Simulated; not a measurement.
Debugging energies of removing a hydrogen of C2H6BFSe, SMILES C[Se]BCF (the DFT code, driven from Python).

`c2h6bfse.xyz`
```text
11

C    -1.76210    0.40010    0.70250
Se   -0.68320   -1.03980    1.25070
B     0.92620   -0.17120    0.44270
C     1.42420   -0.42530   -1.06200
F     2.61200   -1.00700   -1.13470
H    -2.85430    0.26300    1.00930
H    -1.75640    0.54710   -0.41050
H    -1.42160    1.40490    1.15340
H     1.62160    0.56840    1.15980
H     0.61860   -1.12400   -1.50140
H     1.34020    0.52670   -1.58920
```

`run_bde.py`
```python
"""X-H bond energies of C2H6BFSe without relaxation."""

import dft as az


def energy(molecule, charge=0, unpaired=0):
    calc = (
        molecule.calculation()
        .basis(gaussian="cc-pVDZ")
        .functional("R2SCAN0")
        .hubbard("C", "p", u_eff=4.0)
    )
    if charge:
        calc = calc.charge(charge)
    if unpaired:
        calc = calc.spin("collinear", total=unpaired)
    report = calc.run(threads=1).report
    if report["published_state_doubts"]:
        print("  doubts:", report["published_state_doubts"])
    return report["free_energy_ev"]

def without(molecule, index):
    rest = az.Crystal.molecule()
    for i, site in enumerate(molecule.cartesian_sites):
        if i != index:
            rest = rest.atom(site.symbol, site.position_ang)
    return rest


def main() -> None:
    c2h6bfse = az.Crystal.molecule_from_extxyz("c2h6bfse.xyz")

    whole = energy(c2h6bfse, 0)
    hydrogen = energy(az.Crystal.molecule().atom("H", (0, 0, 0)), 0, 1)
    print(f"E(molecule) = {whole:.5f} eV, E(H) = {hydrogen:.5f} eV")
    for index in [7, 8, 10]:
        radical = energy(without(c2h6bfse, index), 0, 1)
        print(f"H{index}: homolysis {23.060548 * (radical + hydrogen - whole):.1f} kcal/mol")
        anion = energy(without(c2h6bfse, index), -1)
        print(f"H{index}: loss of a proton {23.060548 * (anion - whole):.1f} kcal/mol")


if __name__ == "__main__":
    main()
```

Running `python run_bde.py` prints:
```text
Traceback (most recent call last):
  File "run_bde.py", line 44, in <module>
    main()
    ~~~~^^
  File "run_bde.py", line 33, in main
    whole = energy(c2h6bfse, 0)
  File "run_bde.py", line 17, in energy
    report = calc.run(threads=1).report
             ~~~~~~~~^^^^^^^^^^^
  ...
dft.RefusalError: invalid value for `basis.gaussian`: such a run doesn't read hamiltonian.hubbard; remove what it names
```
(Library frames cut from the traceback.)

Why does it end like this?

The fault: a Hubbard U isn't read in a Gaussian basis. The change:

```diff
--- before
+++ after
@@ -10,3 +10,2 @@
         .functional("R2SCAN0")
-        .hubbard("C", "p", u_eff=4.0)
     )
```

After the fix:

Running `python run_bde.py` prints:
```text
E(molecule) = -70908.81444 eV, E(H) = -13.58463 eV
H7: homolysis 100.3 kcal/mol
H7: loss of a proton 406.1 kcal/mol
H8: homolysis 100.2 kcal/mol
H8: loss of a proton 422.7 kcal/mol
H10: homolysis 98.4 kcal/mol
H10: loss of a proton 388.3 kcal/mol
```

Reading the output:
- Total energies depend on the basis set; only differences at equal settings carry meaning.
- The geometry is a force-field or estimated start, not a minimum of this method, and the basis set is short of its limit. All parts are taken at fixed geometry, without zero-point energy.
- The spin-orbit lowering of heavy atoms is left out.
- Anions want diffuse functions, which this basis lacks.
- It ran for 2 min on 1 thread of Arm Neoverse V1, with other jobs on the host, peak memory 0.45 GiB.
